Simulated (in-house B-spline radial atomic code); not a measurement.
# Am²⁴⁺: excited configurations

Wanted: excitation energies of Am²⁴⁺ as differences of total energies (ΔSCF).

Program: in-house B-spline radial atomic code version 1. Level of theory: non-relativistic Hartree-Fock, average of configuration, point nucleus, basis-set limit. These are calculated values, not measurements, unless marked.

## (1) The system

```
element       : americium (Z = 95)
charge        : +24
electrons     : 71
configuration : [Xe] 4f14 5d3
Hamiltonian   : non-relativistic
nucleus       : point
```

Outer shells as boxes (Hund's rule):

[Xe] 4f14 5d3
```
[Xe] core
4f [↑↓][↑↓][↑↓][↑↓][↑↓][↑↓][↑↓]
5d [↑ ][↑ ][↑ ][  ][  ]
```

The boxes draw the filling by Hund's rule, which heavy ions in jj coupling don't follow; these runs average over all states of the configuration.

The run's settings:

```ini
Z = 95
electrons = 71.0
configuration = [Xe] 4f14 5d3
hamiltonian = nr
method = hf
spin_polarised = False
```

The reference is known from an earlier run: -27481.515424 hartree in all. Up to eight levels, counted from the top:

```tsv
orbital	occupation	energy (eV)	<r> (bohr)
3d	10	-4644.05	0.1354
4s	2	-1871.38	0.3470
4p	6	-1727.29	0.3458
4d	10	-1459.88	0.3406
4f	14	-1090.21	0.3231
5s	2	-816.21	0.6757
5p	6	-750.04	0.6926
5d	3	-642.23	0.7272
```

## (2) [Kr] 4d10 4f13 5s2 5p5 5d4 7p1

The run's settings:

```ini
Z = 95
electrons = 71.0
configuration = [Kr] 4d10 4f13 5s2 5p5 5d4 7p1
hamiltonian = nr
method = hf
spin_polarised = False
```

Results of the run (chosen fields of its result record, rounded):

```text
status: converged
iterations: 9
energy [hartree]: {"total": -27448.0836934, "kinetic": 27448.0838993, "nuclear": -63468.3458807, "coulomb": 8997.01909066, "exact_exchange": -424.840802751}
orbitals [hartree, bohr; first row names the columns]:
  - ["name", "occ", "eps", "<r>"]
  - ["1s", 2.0, -3995.9934, 0.015914]
  - ["2s", 2.0, -723.80068, 0.066491]
  - ["2p", 6.0, -701.03849, 0.0561]
  - ["3s", 2.0, -204.40529, 0.1648]
  - ["3p", 6.0, -193.22061, 0.15631]
  - ["3d", 10.0, -172.60898, 0.13539]
  - ["4s", 2.0, -70.292672, 0.34572]
  - ["4p", 6.0, -64.988369, 0.34468]
  - ["4d", 10.0, -55.169207, 0.33864]
  - ["4f", 13.0, -41.698157, 0.31993]
  - ["5s", 2.0, -30.783103, 0.6683]
  - ["5p", 5.0, -28.437365, 0.68332]
  - ["5d", 4.0, -24.355882, 0.71587]
  - ["7p", 1.0, -10.402066, 1.7887]
sum_r [bohr^k]: {"-1": 668.0879, "1": 22.83321, "2": 13.84025}
energy_minus_base [hartree]: 33.4317306
```

It took 0.12 s on 1 thread, shared host.

energy_minus_base is the energy less that of the reference run.

## (3) Energies above the reference

| net move | configuration | energy above the reference (eV) | largest <r> (bohr) |
| --- | --- | --- | --- |
| 4f, 5p → 5d, 7p | [Kr] 4d10 4f13 5s2 5p5 5d4 7p1 | 909.72 | 1.79 |

The promotion costs 909.72 eV. 1 of them lies more than 2 % above the ionisation threshold that Koopmans' theorem gives (642.23 eV), where such states can decay by emitting an electron. Two partly filled shells share a symmetry and can mix in the average, which may lower the energy, for: 4f, 5p → 5d, 7p. These are averages over configurations, without correlation, not spectroscopic levels.
